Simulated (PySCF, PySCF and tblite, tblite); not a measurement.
# C7H12FO+: a path driven as rotation about a bond, and NMR exchange, part 2 of 3

PySCF and tblite. Atoms count from 0.

## 10. Single-point energy, saddle of leg 1: PBE0/pcSseg-1

What the job is given:

```
{"job": {"kind": "sp", "xc": "PBE0", "basis": "pcSseg-1", "pop": false}, "charge": 1, "multiplicity": 1}
C     -0.832062     0.150047    -2.081781
C     -0.473457    -0.042661    -0.796701
C     -1.136112     0.580518     0.318959
C     -0.670265     0.310469     1.658669
C     -2.261418     1.490286     0.161515
C      0.712393    -0.960331    -0.502808
F      0.266063    -2.005348     0.299476
O      1.691404    -0.255016     0.139994
C      2.956581    -0.914597     0.221355
H     -1.641231     0.793400    -2.384202
H     -0.306187    -0.341795    -2.884796
H     -1.175738     0.894217     2.422423
H      0.421111     0.436818     1.702544
H     -0.774938    -0.760237     1.881942
H     -3.077445     1.178798     0.820483
H     -2.634004     1.608569    -0.848942
H     -1.970426     2.472788     0.550365
H      1.073536    -1.446103    -1.424147
H      2.871900    -1.843824     0.787753
H      3.616364    -0.221594     0.735838
H      3.343932    -1.124402    -0.777938
```

Standard output:

```text
coarse grid: 17216 points
cycle   1  E = -447.9809322977  dE =  1.397e+00  |g| = 7.455e-01  |ddm| = 4.071e+00
cycle   2  E = -447.8899246370  dE =  9.101e-02  |g| = 1.057e+00  |ddm| = 1.327e+00
cycle   3  E = -448.0827569819  dE = -1.928e-01  |g| = 7.656e-02  |ddm| = 7.656e-01
cycle   4  E = -448.0835577242  dE = -8.007e-04  |g| = 4.438e-02  |ddm| = 9.188e-02
cycle   5  E = -448.0839987578  dE = -4.410e-04  |g| = 1.533e-02  |ddm| = 4.679e-02
cycle   6  E = -448.0840542407  dE = -5.548e-05  |g| = 4.570e-03  |ddm| = 1.603e-02
cycle   7  E = -448.0840591022  dE = -4.861e-06  |g| = 9.137e-04  |ddm| = 3.868e-03
final grid: 165736 points
cycle   8  E = -448.1558093658  dE = -6.033e-05  |g| = 1.198e-02  |ddm| = 4.796e-02
cycle   9  E = -448.1557905955  dE =  1.877e-05  |g| = 1.611e-02  |ddm| = 1.773e-02
cycle  10  E = -448.1558375072  dE = -4.691e-05  |g| = 1.829e-03  |ddm| = 1.019e-02
cycle  11  E = -448.1558382070  dE = -6.998e-07  |g| = 2.971e-04  |ddm| = 1.662e-03
cycle  12  E = -448.1558382163  dE = -9.348e-09  |g| = 2.015e-04  |ddm| = 4.018e-04
cycle  13  E = -448.1558382246  dE = -8.276e-09  |g| = 3.938e-05  |ddm| = 1.591e-04
cycle  14  E = -448.1558382250  dE = -3.383e-10  |g| = 1.793e-05  |ddm| = 4.884e-05
converged SCF energy = -448.1558382250
```

Run time: 17 s. Hardware: 1 thread of Arm Neoverse V1, shared host; peak memory 0.8 GiB.

In short: HOMO -12.38 eV, LUMO -8.56 eV.

**Single-point energy, minimum 1: PBE0/pcSseg-1**

What the job is given:

```
{"job": {"kind": "sp", "xc": "PBE0", "basis": "pcSseg-1", "pop": false}, "charge": 1, "multiplicity": 1}
C     -0.646472     0.415169    -1.971973
C     -0.437878     0.026256    -0.699910
C     -1.156424     0.584762     0.412779
C     -0.613708     0.462712     1.744439
C     -2.430587     1.266413     0.231234
C      0.679407    -0.973041    -0.405301
F      0.190471    -1.935261     0.470521
O      1.732207    -0.311187     0.159123
C      2.955733    -1.048669     0.207196
H     -1.354116     1.183280    -2.238125
H     -0.062927     0.008896    -2.782580
H     -1.119132     1.086374     2.477170
H      0.472371     0.603664     1.750557
H     -0.717284    -0.589371     2.054753
H     -3.089824     1.085734     1.082062
H     -2.940428     1.028993    -0.697478
H     -2.241637     2.347439     0.253914
H      0.955611    -1.532345    -1.314591
H      2.842464    -1.944906     0.819798
H      3.683281    -0.378368     0.656226
H      3.276579    -1.325720    -0.799304
```

Standard output:

```text
coarse grid: 17216 points
cycle   1  E = -447.9790000627  dE =  1.397e+00  |g| = 7.488e-01  |ddm| = 4.042e+00
cycle   2  E = -447.8865245053  dE =  9.248e-02  |g| = 1.062e+00  |ddm| = 1.344e+00
cycle   3  E = -448.0813282941  dE = -1.948e-01  |g| = 8.446e-02  |ddm| = 7.789e-01
cycle   4  E = -448.0822012472  dE = -8.730e-04  |g| = 5.576e-02  |ddm| = 1.099e-01
cycle   5  E = -448.0829631666  dE = -7.619e-04  |g| = 1.628e-02  |ddm| = 5.884e-02
cycle   6  E = -448.0830243082  dE = -6.114e-05  |g| = 4.084e-03  |ddm| = 1.600e-02
cycle   7  E = -448.0830279014  dE = -3.593e-06  |g| = 9.172e-04  |ddm| = 3.401e-03
final grid: 165736 points
cycle   8  E = -448.1549094162  dE = -6.360e-05  |g| = 1.169e-02  |ddm| = 4.660e-02
cycle   9  E = -448.1548927483  dE =  1.667e-05  |g| = 1.553e-02  |ddm| = 1.714e-02
cycle  10  E = -448.1549365083  dE = -4.376e-05  |g| = 1.785e-03  |ddm| = 9.726e-03
cycle  11  E = -448.1549371614  dE = -6.531e-07  |g| = 2.614e-04  |ddm| = 1.525e-03
cycle  12  E = -448.1549371689  dE = -7.472e-09  |g| = 1.729e-04  |ddm| = 3.536e-04
cycle  13  E = -448.1549371736  dE = -4.735e-09  |g| = 3.056e-05  |ddm| = 1.219e-04
cycle  14  E = -448.1549371738  dE = -1.576e-10  |g| = 1.728e-05  |ddm| = 4.058e-05
converged SCF energy = -448.1549371738
```

It took 18 s on 1 thread of Arm Neoverse V1, shared host; peak memory 0.74 GiB.

Key values: HOMO -12.35 eV, LUMO -8.55 eV.

## 11. The path in numbers

What the job is given:

```
{"job": {"smiles": "C=C([C+](C)C)C(F)OC", "charge": 1, "mult": 1, "motion": "rotation", "what": "allyl or dienyl ion", "atoms": [1, 2], "drives": [{"terms": [["t", [0, 1, 2, 3], 0.25], ["t", [0, 1, 2, 4], 0.25], ["t", [5, 1, 2, 3], 0.25], ["t", [5, 1, 2, 4], 0.25]], "by": 180, "n": 12}], "study": "path", "level": {"kind": "nmr", "xc": "PBE0", "basis": "pcSseg-1"}, "fields": [80, 400, 700], "first": 0, "seed": 738, "kind": "path"}, "charge": 1, "multiplicity": 1}
C     -1.083918    -0.118624    -1.957209
C     -0.514642    -0.102118    -0.738173
C     -1.097877     0.582658     0.383715
C     -0.749745     0.168915     1.720321
C     -2.011355     1.701241     0.201766
C      0.753177    -0.919370    -0.494413
F      0.384679    -2.074515     0.186927
O      1.646509    -0.201290     0.249169
C      2.949267    -0.781517     0.352372
H     -2.017606     0.375914    -2.169940
H     -0.654660    -0.686216    -2.767270
H     -1.271448     0.714615     2.500868
H      0.343260     0.294204     1.819134
H     -0.859588    -0.912878     1.854088
H     -3.018521     1.378215     0.492723
H     -2.042483     2.100021    -0.807001
H     -1.774267     2.498423     0.910475
H      1.177295    -1.269404    -1.450072
H      2.900516    -1.757541     0.838443
H      3.531089    -0.091186     0.956694
H      3.401398    -0.882605    -0.636345
```

Standard output:

```text
stationary points (kcal/mol above the start)
  n  kind          group   xTB      DFT    lowest mode
  0  minimum      C1       0.00     0.00      55.1
  1  saddle       C1       0.42    -0.54     -68.3
  2  intermediate C1       0.11     0.03      52.3
  3  saddle       C1       3.56     7.37     -48.0
  4  minimum      C1      -0.00     0.00      54.1

GFN2-xTB energies: T/K, barrier G, reaction G (kcal/mol), k forward, k back (1/s)
 150.00     3.06    -0.01   2.19e+08   2.15e+08
 200.00     3.10    -0.01   3.39e+09   3.33e+09
 250.00     3.15    -0.01   1.81e+10   1.79e+10
 298.15     3.21    -0.01   5.44e+10   5.38e+10
 350.00     3.27    -0.01   1.27e+11   1.26e+11
 400.00     3.34    -0.01   2.35e+11   2.33e+11
 500.00     3.50    -0.00   5.53e+11    5.5e+11

PBE0/pcSseg-1 + D3(BJ) energies: T/K, barrier G, reaction G (kcal/mol), k forward, k back (1/s)
 150.00     6.87    -0.01        622        611
 200.00     6.91    -0.01   2.35e+05   2.31e+05
 250.00     6.96    -0.01   8.59e+06   8.48e+06
 298.15     7.01    -0.01   8.97e+07   8.87e+07
 350.00     7.08    -0.01   5.54e+08   5.49e+08
 400.00     7.15    -0.01   2.07e+09   2.06e+09
 500.00     7.30    -0.00   1.34e+10   1.33e+10
```

Barriers by level (kcal/mol; entropies in cal/(mol K)). Zero-point and thermal terms come from xTB in every row. ΔG‡ leaves symmetry out; the rate counts equivalent paths (a factor of 2) and all 2 saddles; effective ΔG‡, where given, is the barrier that would give that rate by Eyring's equation alone:

```
                 level   ΔE‡  with zero-point   ΔH‡   ΔS‡  ΔG‡ (298 K)  ΔE of reaction  k at 298 K (1/s)  effective ΔG‡
              GFN2-xTB  3.56             2.94  2.62  -2.0         3.21            0.00           5.4e+10           2.81
PBE0/pcSseg-1 + D3(BJ)  7.37             6.75  6.43  -2.0         7.01            0.00             9e+07           6.60
```

Sites that the driver pairs across this motion, and where their lines would merge (no couplings; faster rotations or exchange between molecules can average them sooner):

```
nucleus                      sites: shielding (ppm)  proton frequency (MHz)  spread (Hz)  coalescence (K)  lines at 298 K
    ¹³C                        C3: 139.0; C4: 145.0                      80          121              145               1
    ¹³C                        C3: 139.0; C4: 145.0                     400          603              155               1
    ¹³C                        C3: 139.0; C4: 145.0                     700         1056              159               1
     ¹H  H11, H12, H13: 26.91; H14, H15, H16: 27.89                      80           78              142               1
     ¹H  H11, H12, H13: 26.91; H14, H15, H16: 27.89                     400          390              152               1
     ¹H  H11, H12, H13: 26.91; H14, H15, H16: 27.89                     700          683              156               1
```

## 12. Shieldings, start: PBE0/pcSseg-1

What the job is given:

```
{"job": {"kind": "nmr", "xc": "PBE0", "basis": "pcSseg-1", "scf": {"guess": "huckel", "damp": 0.2}, "pop": false}, "charge": 1, "multiplicity": 1}
C     -1.083918    -0.118624    -1.957209
C     -0.514642    -0.102118    -0.738173
C     -1.097877     0.582658     0.383715
C     -0.749745     0.168915     1.720321
C     -2.011355     1.701241     0.201766
C      0.753177    -0.919370    -0.494413
F      0.384679    -2.074515     0.186927
O      1.646509    -0.201290     0.249169
C      2.949267    -0.781517     0.352372
H     -2.017606     0.375914    -2.169940
H     -0.654660    -0.686216    -2.767270
H     -1.271448     0.714615     2.500868
H      0.343260     0.294204     1.819134
H     -0.859588    -0.912878     1.854088
H     -3.018521     1.378215     0.492723
H     -2.042483     2.100021    -0.807001
H     -1.774267     2.498423     0.910475
H      1.177295    -1.269404    -1.450072
H      2.900516    -1.757541     0.838443
H      3.531089    -0.091186     0.956694
H      3.401398    -0.882605    -0.636345
```

Standard output:

```text
damping 0.20 in the first 6 cycles
final grid: 165736 points
cycle   1  E = -434.3122156781  dE =  9.108e+00  |g| = 7.168e+00  |ddm| = 7.629e+00
cycle   2  E = -382.9318189363  dE =  5.138e+01  |g| = 1.141e+01  |ddm| = 4.087e+01
cycle   3  E = -260.9251081026  dE =  1.220e+02  |g| = 1.836e+01  |ddm| = 5.308e+01
cycle   4  E = -255.0414452364  dE =  5.884e+00  |g| = 2.076e+01  |ddm| = 4.603e+01
cycle   5  E = -277.8823979937  dE = -2.284e+01  |g| = 1.541e+01  |ddm| = 4.050e+01
cycle   6  E = -117.3745084540  dE =  1.605e+02  |g| = 2.516e+01  |ddm| = 3.800e+01
cycle   7  E = 7.6536851137  dE =  1.250e+02  |g| = 2.781e+01  |ddm| = 3.447e+01
cycle   8  E = -306.2793574747  dE = -3.139e+02  |g| = 1.850e+01  |ddm| = 9.750e+01
cycle   9  E = -370.6502183212  dE = -6.437e+01  |g| = 1.236e+01  |ddm| = 9.395e+01
cycle  10  E = -390.3732392941  dE = -1.972e+01  |g| = 1.081e+01  |ddm| = 3.369e+01
cycle  11  E = -426.0297918049  dE = -3.566e+01  |g| = 7.202e+00  |ddm| = 2.705e+01
cycle  12  E = -445.7283122574  dE = -1.970e+01  |g| = 2.848e+00  |ddm| = 1.197e+01
cycle  13  E = -446.9809670041  dE = -1.253e+00  |g| = 2.197e+00  |ddm| = 5.935e+00
cycle  14  E = -448.1181140794  dE = -1.137e+00  |g| = 3.590e-01  |ddm| = 1.946e+00
cycle  15  E = -448.1351571645  dE = -1.704e-02  |g| = 2.894e-01  |ddm| = 6.151e-01
cycle  16  E = -448.1538013835  dE = -1.864e-02  |g| = 7.154e-02  |ddm| = 2.549e-01
cycle  17  E = -448.1547383257  dE = -9.369e-04  |g| = 2.813e-02  |ddm| = 7.746e-02
cycle  18  E = -448.1549272065  dE = -1.889e-04  |g| = 7.374e-03  |ddm| = 3.217e-02
cycle  19  E = -448.1549404713  dE = -1.326e-05  |g| = 2.068e-03  |ddm| = 9.108e-03
cycle  20  E = -448.1549415009  dE = -1.030e-06  |g| = 5.207e-04  |ddm| = 2.524e-03
cycle  21  E = -448.1549415770  dE = -7.612e-08  |g| = 2.099e-04  |ddm| = 6.639e-04
cycle  22  E = -448.1549415911  dE = -1.407e-08  |g| = 3.369e-05  |ddm| = 2.825e-04
cycle  23  E = -448.1549415916  dE = -5.622e-10  |g| = 1.947e-05  |ddm| = 7.416e-05
converged SCF energy = -448.1549415916

GIAO shielding tensors (ppm)
atom      isotropic    diamagn.    paramagn.     s11        s22        s33       span
  0 C       16.181     253.262    -237.081    -87.504    -28.352    164.400    251.904
  1 C       26.773     265.336    -238.563    -72.335     10.581    142.072    214.407
  2 C     -102.233     263.846    -366.079   -265.689   -196.400    155.391    421.080
  3 C      139.006     253.102    -114.096    102.508    153.289    161.220     58.712
  4 C      145.004     249.595    -104.591    110.652    152.350    172.009     61.357
  5 C       69.615     243.147    -173.532     47.776     80.379     80.690     32.913
  6 F      303.321     478.303    -174.983    222.244    338.457    349.262    127.018
  7 O      250.790     403.811    -153.020    179.461    263.085    309.826    130.365
  8 C      126.144     242.711    -116.567     90.037    102.873    185.523     95.485
  9 H       23.554      30.800      -7.247     19.426     23.571     27.664      8.238
 10 H       23.769      30.214      -6.445     19.693     23.571     28.043      8.349
 11 H       27.985      29.477      -1.492     24.174     28.216     31.564      7.390
 12 H       25.678      30.931      -5.253     18.888     25.750     32.395     13.506
 13 H       27.068      29.969      -2.901     22.015     28.556     30.632      8.617
 14 H       27.965      26.000       1.965     24.437     26.122     33.335      8.898
 15 H       28.012      30.489      -2.477     23.890     28.012     32.135      8.246
 16 H       27.680      27.700      -0.020     24.110     27.186     31.744      7.634
 17 H       25.449      32.391      -6.942     22.999     23.778     29.569      6.569
 18 H       27.310      27.668      -0.358     23.254     25.370     33.306     10.052
 19 H       27.363      27.794      -0.431     23.353     25.217     33.520     10.167
 20 H       27.840      27.512       0.328     23.982     25.354     34.185     10.203
```

Wall time 54 s (1 thread of Arm Neoverse V1, shared host); peak memory 0.98 GiB.

In short: HOMO -12.43 eV, LUMO -8.48 eV.

## 13. Single-point energy, saddle of leg 2: PBE0/pcSseg-1

What the job is given:

```
{"job": {"kind": "sp", "xc": "PBE0", "basis": "pcSseg-1", "scf": {"guess": "huckel", "damp": 0.2}, "pop": false}, "charge": 1, "multiplicity": 1}
C     -0.255374     1.091423    -2.051606
C     -0.297237     0.417209    -0.915077
C     -0.991308     0.786444     0.311391
C     -0.323324     1.701574     1.201481
C     -2.226265     0.126521     0.645351
C      0.482262    -0.891929    -0.714403
F     -0.429981    -1.908509    -0.481387
O      1.305062    -0.743222     0.359697
C      2.339838    -1.725223     0.473493
H     -0.802786     2.009666    -2.181853
H      0.297796     0.733685    -2.902278
H     -0.917546     2.001641     2.060443
H      0.085459     2.563217     0.666898
H      0.582903     1.172317     1.543782
H     -2.052267    -0.960812     0.674632
H     -2.944789     0.212549    -0.177500
H     -2.662522     0.459441     1.583134
H      1.004387    -1.169173    -1.643998
H      1.911541    -2.719355     0.611418
H      2.917093    -1.443534     1.349729
H      2.977057    -1.713931    -0.413347
```

Standard output:

```text
damping 0.20 in the first 6 cycles
final grid: 165736 points
cycle   1  E = -435.7969493933  dE =  7.500e+00  |g| = 6.942e+00  |ddm| = 7.159e+00
cycle   2  E = -408.1041035602  dE =  2.769e+01  |g| = 1.014e+01  |ddm| = 2.522e+01
cycle   3  E = -287.6241049376  dE =  1.205e+02  |g| = 1.696e+01  |ddm| = 6.010e+01
cycle   4  E = -251.2092408778  dE =  3.641e+01  |g| = 2.113e+01  |ddm| = 6.150e+01
cycle   5  E = -238.1002525697  dE =  1.311e+01  |g| = 1.595e+01  |ddm| = 4.676e+01
cycle   6  E = -23.6005426286  dE =  2.145e+02  |g| = 2.632e+01  |ddm| = 4.795e+01
cycle   7  E = -38.3351962633  dE = -1.473e+01  |g| = 2.734e+01  |ddm| = 3.409e+01
cycle   8  E = -285.6567383530  dE = -2.473e+02  |g| = 1.932e+01  |ddm| = 1.072e+02
cycle   9  E = -379.4075581701  dE = -9.375e+01  |g| = 1.122e+01  |ddm| = 1.115e+02
cycle  10  E = -387.9126604757  dE = -8.505e+00  |g| = 1.293e+01  |ddm| = 4.921e+01
cycle  11  E = -441.1670316839  dE = -5.325e+01  |g| = 3.910e+00  |ddm| = 3.287e+01
cycle  12  E = -439.9541623672  dE =  1.213e+00  |g| = 5.287e+00  |ddm| = 9.485e+00
cycle  13  E = -447.8104940561  dE = -7.856e+00  |g| = 1.210e+00  |ddm| = 7.242e+00
cycle  14  E = -447.8969279289  dE = -8.643e-02  |g| = 9.507e-01  |ddm| = 1.390e+00
cycle  15  E = -448.1155996426  dE = -2.187e-01  |g| = 2.897e-01  |ddm| = 9.520e-01
cycle  16  E = -448.1336762089  dE = -1.808e-02  |g| = 1.993e-01  |ddm| = 4.288e-01
cycle  17  E = -448.1425790562  dE = -8.903e-03  |g| = 4.977e-02  |ddm| = 2.123e-01
cycle  18  E = -448.1431014050  dE = -5.223e-04  |g| = 1.655e-02  |ddm| = 5.723e-02
cycle  19  E = -448.1431672104  dE = -6.581e-05  |g| = 5.730e-03  |ddm| = 2.149e-02
cycle  20  E = -448.1431734214  dE = -6.211e-06  |g| = 1.821e-03  |ddm| = 5.595e-03
cycle  21  E = -448.1431741416  dE = -7.201e-07  |g| = 3.715e-04  |ddm| = 1.709e-03
cycle  22  E = -448.1431741882  dE = -4.659e-08  |g| = 1.795e-04  |ddm| = 6.230e-04
cycle  23  E = -448.1431741986  dE = -1.044e-08  |g| = 6.500e-05  |ddm| = 2.663e-04
cycle  24  E = -448.1431742004  dE = -1.832e-09  |g| = 2.249e-05  |ddm| = 1.290e-04
cycle  25  E = -448.1431742006  dE = -1.805e-10  |g| = 9.652e-06  |ddm| = 4.030e-05
converged SCF energy = -448.1431742006
```

It took 38 s on 1 thread of Arm Neoverse V1, shared host; peak memory 0.83 GiB.

Key values: HOMO -12.55 eV, LUMO -8.33 eV.

**Single-point energy, saddle of leg 1: PBE0/pcSseg-1**

What the job is given:

```
{"job": {"kind": "sp", "xc": "PBE0", "basis": "pcSseg-1", "scf": {"guess": "huckel", "damp": 0.2}, "pop": false}, "charge": 1, "multiplicity": 1}
C     -0.832062     0.150047    -2.081781
C     -0.473457    -0.042661    -0.796701
C     -1.136112     0.580518     0.318959
C     -0.670265     0.310469     1.658669
C     -2.261418     1.490286     0.161515
C      0.712393    -0.960331    -0.502808
F      0.266063    -2.005348     0.299476
O      1.691404    -0.255016     0.139994
C      2.956581    -0.914597     0.221355
H     -1.641231     0.793400    -2.384202
H     -0.306187    -0.341795    -2.884796
H     -1.175738     0.894217     2.422423
H      0.421111     0.436818     1.702544
H     -0.774938    -0.760237     1.881942
H     -3.077445     1.178798     0.820483
H     -2.634004     1.608569    -0.848942
H     -1.970426     2.472788     0.550365
H      1.073536    -1.446103    -1.424147
H      2.871900    -1.843824     0.787753
H      3.616364    -0.221594     0.735838
H      3.343932    -1.124402    -0.777938
```

Standard output:

```text
damping 0.20 in the first 6 cycles
final grid: 165736 points
cycle   1  E = -434.2416360446  dE =  9.214e+00  |g| = 7.178e+00  |ddm| = 7.667e+00
cycle   2  E = -383.5887210002  dE =  5.065e+01  |g| = 1.145e+01  |ddm| = 4.359e+01
cycle   3  E = -259.0112115313  dE =  1.246e+02  |g| = 1.836e+01  |ddm| = 4.988e+01
cycle   4  E = -254.4278412787  dE =  4.583e+00  |g| = 2.083e+01  |ddm| = 4.236e+01
cycle   5  E = -275.3508852635  dE = -2.092e+01  |g| = 1.588e+01  |ddm| = 4.606e+01
cycle   6  E = -116.4281744916  dE =  1.589e+02  |g| = 2.515e+01  |ddm| = 4.080e+01
cycle   7  E = 12.3722642546  dE =  1.288e+02  |g| = 2.733e+01  |ddm| = 3.558e+01
cycle   8  E = -330.1397799226  dE = -3.425e+02  |g| = 1.627e+01  |ddm| = 8.810e+01
cycle   9  E = -377.0110908987  dE = -4.687e+01  |g| = 1.219e+01  |ddm| = 8.627e+01
cycle  10  E = -408.5839400477  dE = -3.157e+01  |g| = 9.725e+00  |ddm| = 2.987e+01
cycle  11  E = -415.1025377842  dE = -6.519e+00  |g| = 8.470e+00  |ddm| = 2.885e+01
cycle  12  E = -444.1677264864  dE = -2.907e+01  |g| = 3.680e+00  |ddm| = 1.513e+01
cycle  13  E = -444.5340015793  dE = -3.663e-01  |g| = 3.112e+00  |ddm| = 7.684e+00
cycle  14  E = -448.0397827383  dE = -3.506e+00  |g| = 6.473e-01  |ddm| = 3.908e+00
cycle  15  E = -448.1117167097  dE = -7.193e-02  |g| = 4.659e-01  |ddm| = 1.041e+00
cycle  16  E = -448.1528132612  dE = -4.110e-02  |g| = 1.219e-01  |ddm| = 4.196e-01
cycle  17  E = -448.1555153492  dE = -2.702e-03  |g| = 3.990e-02  |ddm| = 1.255e-01
cycle  18  E = -448.1557296804  dE = -2.143e-04  |g| = 2.025e-02  |ddm| = 4.136e-02
cycle  19  E = -448.1558277083  dE = -9.803e-05  |g| = 6.648e-03  |ddm| = 2.111e-02
cycle  20  E = -448.1558351785  dE = -7.470e-06  |g| = 3.315e-03  |ddm| = 8.437e-03
cycle  21  E = -448.1558380811  dE = -2.903e-06  |g| = 8.290e-04  |ddm| = 3.461e-03
cycle  22  E = -448.1558382129  dE = -1.318e-07  |g| = 2.386e-04  |ddm| = 7.953e-04
cycle  23  E = -448.1558382239  dE = -1.099e-08  |g| = 6.683e-05  |ddm| = 2.099e-04
cycle  24  E = -448.1558382250  dE = -1.092e-09  |g| = 1.349e-05  |ddm| = 9.349e-05
cycle  25  E = -448.1558382250  dE = -4.252e-11  |g| = 3.348e-06  |ddm| = 1.764e-05
converged SCF energy = -448.1558382250
```

Wall time 39 s (1 thread of Arm Neoverse V1, shared host); peak memory 0.83 GiB.

Key values: HOMO -12.38 eV, LUMO -8.56 eV.

(Continued in part 3 of 3.)
